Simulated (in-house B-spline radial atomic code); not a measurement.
# Lu³⁺: excited configurations

Aim: the energies of several excited configurations of Lu³⁺ above a reference configuration, each from its own self-consistent run.

Method: scalar-relativistic (spin-free one-electron X2C) wB97X, spin-polarised, spherical density, exact exchange averaged over the configuration, Fermi nucleus, basis-set limit. Code: in-house B-spline radial atomic code version 1.

## Step 1: What is computed

* element: lutetium (Z = 71)
* charge: +3
* electrons: 68
* configuration: [Xe] 4f14
* Hamiltonian: scalar-relativistic (X2C)
* nucleus: Fermi, rms radius 5.370 fm

The outer shells:

[Xe] 4f14
```
[Xe] core
4f [↑↓][↑↓][↑↓][↑↓][↑↓][↑↓][↑↓]
```

Where spins are not typed, each open shell is filled with up spins first.

## Step 2: The reference configuration

The run's settings:

```ini
Z = 71
electrons = 68.0
configuration = [Xe] 4f14
hamiltonian = x2c
method = wb97x
spin_polarised = True
nucleus = fermi
rms_radius = 5.37
mass_number = 175
atomic_mass = 174.940777211
speed_of_light = 137.035999084
exact_exchange = averaged over the configuration
```

Started as:

```bash
> python run_scf.py task.json out
```

The settings of every run stand in task.json; they run in order.

Results of the run (chosen fields of its result record, rounded):

```text
{
  "status": "converged",
  "scf [iteration, energy, orbital gradient]": [
    [1, -14562.2297864, 0.498],
    [2, -14562.8582451, 0.0493],
    [3, -14562.8728883, 0.0163],
    [4, -14562.8758072, 0.0085],
    [5, -14562.8748704, 0.00836],
    [6, -14562.8763897, 0.0032],
    [7, -14562.8766654, 0.000317],
    [8, -14562.8766679, 2e-05],
    [9, -14562.8766679, 3.82e-06],
    [10, -14562.8766679, 6.47e-08]
  ],
  "energy [hartree]": {"total": -14562.8766679, "kinetic": 16241.3744748, "nuclear": -36167.3149296, "coulomb": 5668.4561232, "exact_exchange": -56.7950841031, "xc": -248.597252214},
  "orbitals [hartree, bohr; up spins, the down spins are equal]": [
    ["name", "occ", "eps", "<r>", "<r^2>", "<1/r>", "r_max"],
    ["1s up", 1.0, -2321.4514, 0.018542, 0.00048002, 89.561, 0.011214],
    ["2s up", 1.0, -396.86962, 0.081065, 0.0078315, 20.843, 0.06914],
    ["2p up", 3.0, -350.22929, 0.072399, 0.0064187, 17.768, 0.056056],
    ["3s up", 1.0, -91.147176, 0.21208, 0.051555, 7.5047, 0.19584],
    ["3p up", 3.0, -77.037942, 0.21157, 0.052001, 6.6788, 0.19289],
    ["3d up", 5.0, -59.625722, 0.19242, 0.043436, 6.2421, 0.15733],
    ["4s up", 1.0, -19.199368, 0.47823, 0.25847, 3.0999, 0.44674],
    ["4p up", 3.0, -14.534927, 0.50734, 0.29314, 2.7575, 0.46713],
    ["4d up", 5.0, -8.3212364, 0.54837, 0.34935, 2.4204, 0.48185],
    ["5s up", 1.0, -3.4225902, 1.1735, 1.5494, 1.1461, 1.0473],
    ["5p up", 3.0, -2.2929412, 1.3694, 2.1227, 0.95277, 1.1916],
    ["4f up", 7.0, -1.5306861, 0.71168, 0.66068, 1.8385, 0.46993]
  ],
  "sum_r [bohr^k]": {"-1": 525.6138, "1": 34.26234, "2": 31.75824}
}
```

Wall time 3.2 s (1 thread, shared host).

## Step 3: Run with [Kr] 4d10 4f14 5s2 5p5 5d1

The settings differ from step 2 so:

```diff
@@ -2,3 +2,3 @@
 electrons = 68.0
-configuration = [Xe] 4f14
+configuration = [Kr] 4d10 4f14 5s2 5p5 5d1
 hamiltonian = x2c
```

Result record:

```text
{
  "status": "converged",
  "iterations": 10,
  "energy [hartree]": {"total": -14561.6742522, "kinetic": 16239.9280614, "nuclear": -36156.9292127, "coulomb": 5660.21864739, "exact_exchange": -56.434090494, "xc": -248.457657755},
  "orbitals [hartree, bohr; first row names the columns]": [
    ["name", "occ", "eps", "<r>"],
    ["1s up", 1.0, -2321.5962, 0.018542],
    ["1s down", 1.0, -2321.5928, 0.018542],
    ["2s up", 1.0, -396.99617, 0.081064],
    ["2s down", 1.0, -396.99253, 0.081064],
    ["2p up", 3.0, -350.3581, 0.072398],
    ["2p down", 3.0, -350.35327, 0.072398],
    ["3s up", 1.0, -91.263502, 0.21208],
    ["3s down", 1.0, -91.261635, 0.21208],
    ["3p up", 3.0, -77.154783, 0.21157],
    ["3p down", 3.0, -77.152096, 0.21157],
    ["3d up", 5.0, -59.743108, 0.19242],
    ["3d down", 5.0, -59.740266, 0.19242],
    ["4s up", 1.0, -19.319898, 0.47828],
    ["4s down", 1.0, -19.315056, 0.47831],
    ["4p up", 3.0, -14.656306, 0.50742],
    ["4p down", 3.0, -14.651219, 0.50749],
    ["4d up", 5.0, -8.4438367, 0.54855],
    ["4d down", 5.0, -8.4386399, 0.54812],
    ["4f up", 7.0, -1.6534826, 0.7096],
    ["4f down", 7.0, -1.6387381, 0.70249],
    ["5s up", 1.0, -3.5503434, 1.1685],
    ["5s down", 1.0, -3.4694652, 1.1654],
    ["5p up", 3.0, -2.4148391, 1.3578],
    ["5p down", 2.0, -2.345833, 1.3606],
    ["5d up", 1.0, -1.1333534, 1.9442]
  ],
  "sum_r [bohr^k]": {"-1": 525.4679, "1": 34.69358, "2": 33.59217},
  "energy_minus_base [hartree]": 1.20241578
}
```

Run time: 3.3 s. Hardware: 1 thread, shared host.

energy_minus_base is the energy less that of the reference run.

## Step 4: Configuration [Xe] 4f13 5d1

The settings differ from step 3 so:

```diff
@@ -2,3 +2,3 @@
 electrons = 68.0
-configuration = [Kr] 4d10 4f14 5s2 5p5 5d1
+configuration = [Xe] 4f13 5d1
 hamiltonian = x2c
```

Result record:

```text
{
  "status": "converged",
  "iterations": 10,
  "energy [hartree]": {"total": -14562.3989408, "kinetic": 16241.2519151, "nuclear": -36146.4033609, "coulomb": 5647.26649192, "exact_exchange": -56.3365731631, "xc": -248.177413696},
  "orbitals [hartree, bohr; first row names the columns]": [
    ["name", "occ", "eps", "<r>"],
    ["1s up", 1.0, -2321.7512, 0.018542],
    ["1s down", 1.0, -2321.7513, 0.018542],
    ["2s up", 1.0, -397.19379, 0.081068],
    ["2s down", 1.0, -397.19125, 0.081067],
    ["2p up", 3.0, -350.54985, 0.072402],
    ["2p down", 3.0, -350.54779, 0.072402],
    ["3s up", 1.0, -91.518139, 0.21211],
    ["3s down", 1.0, -91.496896, 0.21207],
    ["3p up", 3.0, -77.408554, 0.21161],
    ["3p down", 3.0, -77.38644, 0.21157],
    ["3d up", 5.0, -59.99119, 0.19247],
    ["3d down", 5.0, -59.971593, 0.19242],
    ["4s up", 1.0, -19.564244, 0.47764],
    ["4s down", 1.0, -19.520716, 0.47768],
    ["4p up", 3.0, -14.892041, 0.50635],
    ["4p down", 3.0, -14.848167, 0.50643],
    ["4d up", 5.0, -8.6674942, 0.54606],
    ["4d down", 5.0, -8.6192244, 0.54622],
    ["5s up", 1.0, -3.6093999, 1.1566],
    ["5s down", 1.0, -3.5740552, 1.1568],
    ["5p up", 3.0, -2.4514579, 1.3423],
    ["5p down", 3.0, -2.412242, 1.343],
    ["4f up", 7.0, -1.8425345, 0.683],
    ["4f down", 6.0, -1.8026439, 0.68391],
    ["5d up", 1.0, -1.1425702, 1.9212]
  ],
  "sum_r [bohr^k]": {"-1": 525.3199, "1": 34.88171, "2": 33.90729},
  "energy_minus_base [hartree]": 0.477727168
}
```

Run time: 3.3 s. Hardware: 1 thread, shared host.

## Step 5: Run with [Kr] 4d10 4f14 5s2 5p5 6s1

The settings differ from step 4 so:

```diff
@@ -2,3 +2,3 @@
 electrons = 68.0
-configuration = [Xe] 4f13 5d1
+configuration = [Kr] 4d10 4f14 5s2 5p5 6s1
 hamiltonian = x2c
```

Result record:

```text
{
  "status": "converged",
  "iterations": 11,
  "energy [hartree]": {"total": -14561.5954112, "kinetic": 16240.101713, "nuclear": -36149.1439843, "coulomb": 5652.30189127, "exact_exchange": -56.5324449081, "xc": -248.322586276},
  "orbitals [hartree, bohr; first row names the columns]": [
    ["name", "occ", "eps", "<r>"],
    ["1s up", 1.0, -2321.7136, 0.018542],
    ["1s down", 1.0, -2321.7087, 0.018542],
    ["2s up", 1.0, -397.1178, 0.081064],
    ["2s down", 1.0, -397.11505, 0.081064],
    ["2p up", 3.0, -350.4796, 0.072398],
    ["2p down", 3.0, -350.47564, 0.072398],
    ["3s up", 1.0, -91.382362, 0.21207],
    ["3s down", 1.0, -91.379561, 0.21207],
    ["3p up", 3.0, -77.273302, 0.21157],
    ["3p down", 3.0, -77.270105, 0.21157],
    ["3d up", 5.0, -59.861793, 0.19241],
    ["3d down", 5.0, -59.859372, 0.19241],
    ["4s up", 1.0, -19.439192, 0.47831],
    ["4s down", 1.0, -19.43344, 0.47834],
    ["4p up", 3.0, -14.775607, 0.50751],
    ["4p down", 3.0, -14.769923, 0.50754],
    ["4d up", 5.0, -8.5637591, 0.54871],
    ["4d down", 5.0, -8.5580967, 0.54825],
    ["4f up", 7.0, -1.7718408, 0.70514],
    ["4f down", 7.0, -1.7591384, 0.70092],
    ["5s up", 1.0, -3.6617493, 1.1607],
    ["5s down", 1.0, -3.5946639, 1.1619],
    ["5p up", 3.0, -2.5090299, 1.3489],
    ["5p down", 2.0, -2.4641409, 1.3492],
    ["6s up", 1.0, -1.0991986, 2.7865]
  ],
  "sum_r [bohr^k]": {"-1": 525.3597, "1": 35.43424, "2": 37.57331},
  "energy_minus_base [hartree]": 1.28125672
}
```

It took 3.9 s on 1 thread, shared host.

## Step 6: Run with [Kr] 4d10 4f14 5s2 5p5 6d1

The settings differ from step 5 so:

```diff
@@ -2,3 +2,3 @@
 electrons = 68.0
-configuration = [Kr] 4d10 4f14 5s2 5p5 6s1
+configuration = [Kr] 4d10 4f14 5s2 5p5 6d1
 hamiltonian = x2c
```

Result record:

```text
{
  "status": "converged",
  "iterations": 11,
  "energy [hartree]": {"total": -14561.0715846, "kinetic": 16239.4123058, "nuclear": -36139.6840778, "coulomb": 5643.89969857, "exact_exchange": -56.4060516075, "xc": -248.293459574},
  "orbitals [hartree, bohr; first row names the columns]": [
    ["name", "occ", "eps", "<r>"],
    ["1s up", 1.0, -2321.8407, 0.018542],
    ["1s down", 1.0, -2321.837, 0.018542],
    ["2s up", 1.0, -397.24148, 0.081064],
    ["2s down", 1.0, -397.23919, 0.081064],
    ["2p up", 3.0, -350.60371, 0.072398],
    ["2p down", 3.0, -350.59995, 0.072398],
    ["3s up", 1.0, -91.504378, 0.21207],
    ["3s down", 1.0, -91.502454, 0.21207],
    ["3p up", 3.0, -77.395712, 0.21157],
    ["3p down", 3.0, -77.393016, 0.21157],
    ["3d up", 5.0, -59.984402, 0.19241],
    ["3d down", 5.0, -59.982221, 0.19241],
    ["4s up", 1.0, -19.561177, 0.47833],
    ["4s down", 1.0, -19.55683, 0.47835],
    ["4p up", 3.0, -14.898248, 0.50749],
    ["4p down", 3.0, -14.893483, 0.50756],
    ["4d up", 5.0, -8.6864481, 0.54869],
    ["4d down", 5.0, -8.6817975, 0.54827],
    ["4f up", 7.0, -1.8942845, 0.70352],
    ["4f down", 7.0, -1.882435, 0.69932],
    ["5s up", 1.0, -3.7833939, 1.1608],
    ["5s down", 1.0, -3.7172576, 1.1601],
    ["5p up", 3.0, -2.6289071, 1.3367],
    ["5p down", 2.0, -2.5829875, 1.3415],
    ["6d up", 1.0, -0.581048, 4.6188]
  ],
  "sum_r [bohr^k]": {"-1": 525.2252, "1": 37.19063, "2": 52.4014},
  "energy_minus_base [hartree]": 1.80508329
}
```

Run time: 4.2 s. Hardware: 1 thread, shared host.

## Step 7: Run with [Kr] 4d10 4f14 5s2 5p5 6p1

The settings differ from step 6 so:

```diff
@@ -2,3 +2,3 @@
 electrons = 68.0
-configuration = [Kr] 4d10 4f14 5s2 5p5 6d1
+configuration = [Kr] 4d10 4f14 5s2 5p5 6p1
 hamiltonian = x2c
```

Result record:

```text
{
  "status": "converged",
  "iterations": 11,
  "energy [hartree]": {"total": -14561.3494611, "kinetic": 16239.7207354, "nuclear": -36145.227809, "coulomb": 5648.85672802, "exact_exchange": -56.4048072324, "xc": -248.294308277},
  "orbitals [hartree, bohr; first row names the columns]": [
    ["name", "occ", "eps", "<r>"],
    ["1s up", 1.0, -2321.7636, 0.018542],
    ["1s down", 1.0, -2321.7593, 0.018542],
    ["2s up", 1.0, -397.16688, 0.081064],
    ["2s down", 1.0, -397.16467, 0.081064],
    ["2p up", 3.0, -350.52902, 0.072398],
    ["2p down", 3.0, -350.52505, 0.072398],
    ["3s up", 1.0, -91.431003, 0.21207],
    ["3s down", 1.0, -91.428775, 0.21207],
    ["3p up", 3.0, -77.322372, 0.21157],
    ["3p down", 3.0, -77.31928, 0.21157],
    ["3d up", 5.0, -59.910899, 0.19241],
    ["3d down", 5.0, -59.908596, 0.19241],
    ["4s up", 1.0, -19.487821, 0.47833],
    ["4s down", 1.0, -19.482997, 0.47834],
    ["4p up", 3.0, -14.824905, 0.50749],
    ["4p down", 3.0, -14.819556, 0.50755],
    ["4d up", 5.0, -8.6129487, 0.54871],
    ["4d down", 5.0, -8.607817, 0.54826],
    ["4f up", 7.0, -1.8209342, 0.70439],
    ["4f down", 7.0, -1.8086944, 0.70016],
    ["5s up", 1.0, -3.7097346, 1.1611],
    ["5s down", 1.0, -3.6440134, 1.1611],
    ["5p up", 3.0, -2.5559649, 1.3418],
    ["5p down", 2.0, -2.5117639, 1.3455],
    ["6p up", 1.0, -0.86153748, 3.3462]
  ],
  "sum_r [bohr^k]": {"-1": 525.3032, "1": 35.95446, "2": 41.23973},
  "energy_minus_base [hartree]": 1.52720684
}
```

Wall time 4.1 s (1 thread, shared host).

## Step 8: Configuration [Xe] 4f13 6p1

The settings differ from step 7 so:

```diff
@@ -2,3 +2,3 @@
 electrons = 68.0
-configuration = [Kr] 4d10 4f14 5s2 5p5 6p1
+configuration = [Xe] 4f13 6p1
 hamiltonian = x2c
```

Result record:

```text
{
  "status": "converged",
  "iterations": 10,
  "energy [hartree]": {"total": -14562.0685938, "kinetic": 16241.0518407, "nuclear": -36134.2602013, "coulomb": 5635.45363842, "exact_exchange": -56.3076351355, "xc": -248.006236429},
  "orbitals [hartree, bohr; first row names the columns]": [
    ["name", "occ", "eps", "<r>"],
    ["1s up", 1.0, -2321.9249, 0.018542],
    ["1s down", 1.0, -2321.9243, 0.018542],
    ["2s up", 1.0, -397.37157, 0.081067],
    ["2s down", 1.0, -397.37055, 0.081067],
    ["2p up", 3.0, -350.72776, 0.072402],
    ["2p down", 3.0, -350.72668, 0.072402],
    ["3s up", 1.0, -91.693162, 0.21211],
    ["3s down", 1.0, -91.671725, 0.21207],
    ["3p up", 3.0, -77.583647, 0.21161],
    ["3p down", 3.0, -77.561312, 0.21157],
    ["3d up", 5.0, -60.166452, 0.19247],
    ["3d down", 5.0, -60.147574, 0.19242],
    ["4s up", 1.0, -19.739255, 0.47767],
    ["4s down", 1.0, -19.696052, 0.4777],
    ["4p up", 3.0, -15.067594, 0.50641],
    ["4p down", 3.0, -15.023769, 0.50646],
    ["4d up", 5.0, -8.8432969, 0.54617],
    ["4d down", 5.0, -8.7954485, 0.54633],
    ["5s up", 1.0, -3.7727204, 1.1493],
    ["5s down", 1.0, -3.7535624, 1.1524],
    ["5p up", 3.0, -2.5963734, 1.3266],
    ["5p down", 3.0, -2.582966, 1.3288],
    ["4f up", 7.0, -2.0166129, 0.67907],
    ["4f down", 6.0, -1.9792463, 0.68218],
    ["6p up", 1.0, -0.86727823, 3.3227]
  ],
  "sum_r [bohr^k]": {"-1": 525.149, "1": 36.14551, "2": 41.4921},
  "energy_minus_base [hartree]": 0.808074171
}
```

Wall time 3.8 s (1 thread, shared host).

## Step 9: All configurations in order

| net move | configuration | 2|M_S|+1 | energy above the reference (eV) | largest <r> (bohr) |
| --- | --- | --- | --- | --- |
| 4f → 5d | [Xe] 4f13 5d1 | 3 | 13.000 | 1.92 |
| 4f → 6p | [Xe] 4f13 6p1 | 3 | 21.989 | 3.32 |
| 5p → 5d | [Kr] 4d10 4f14 5s2 5p5 5d1 | 3 | 32.719 | 1.94 |
| 5p → 6s | [Kr] 4d10 4f14 5s2 5p5 6s1 | 3 | 34.865 | 2.79 |
| 5p → 6p | [Kr] 4d10 4f14 5s2 5p5 6p1 | 3 | 41.557 | 3.35 |
| 5p → 6d | [Kr] 4d10 4f14 5s2 5p5 6d1 | 3 | 49.119 | 4.62 |

What this shows: The energies run from 13.000 eV (4f → 5d) to 49.119 eV (5p → 6d). The reference has 2|M_S|+1 = 1; 6 of the configurations differ from it in spin. These are spherical averages at the typed spins, not spectroscopic levels.
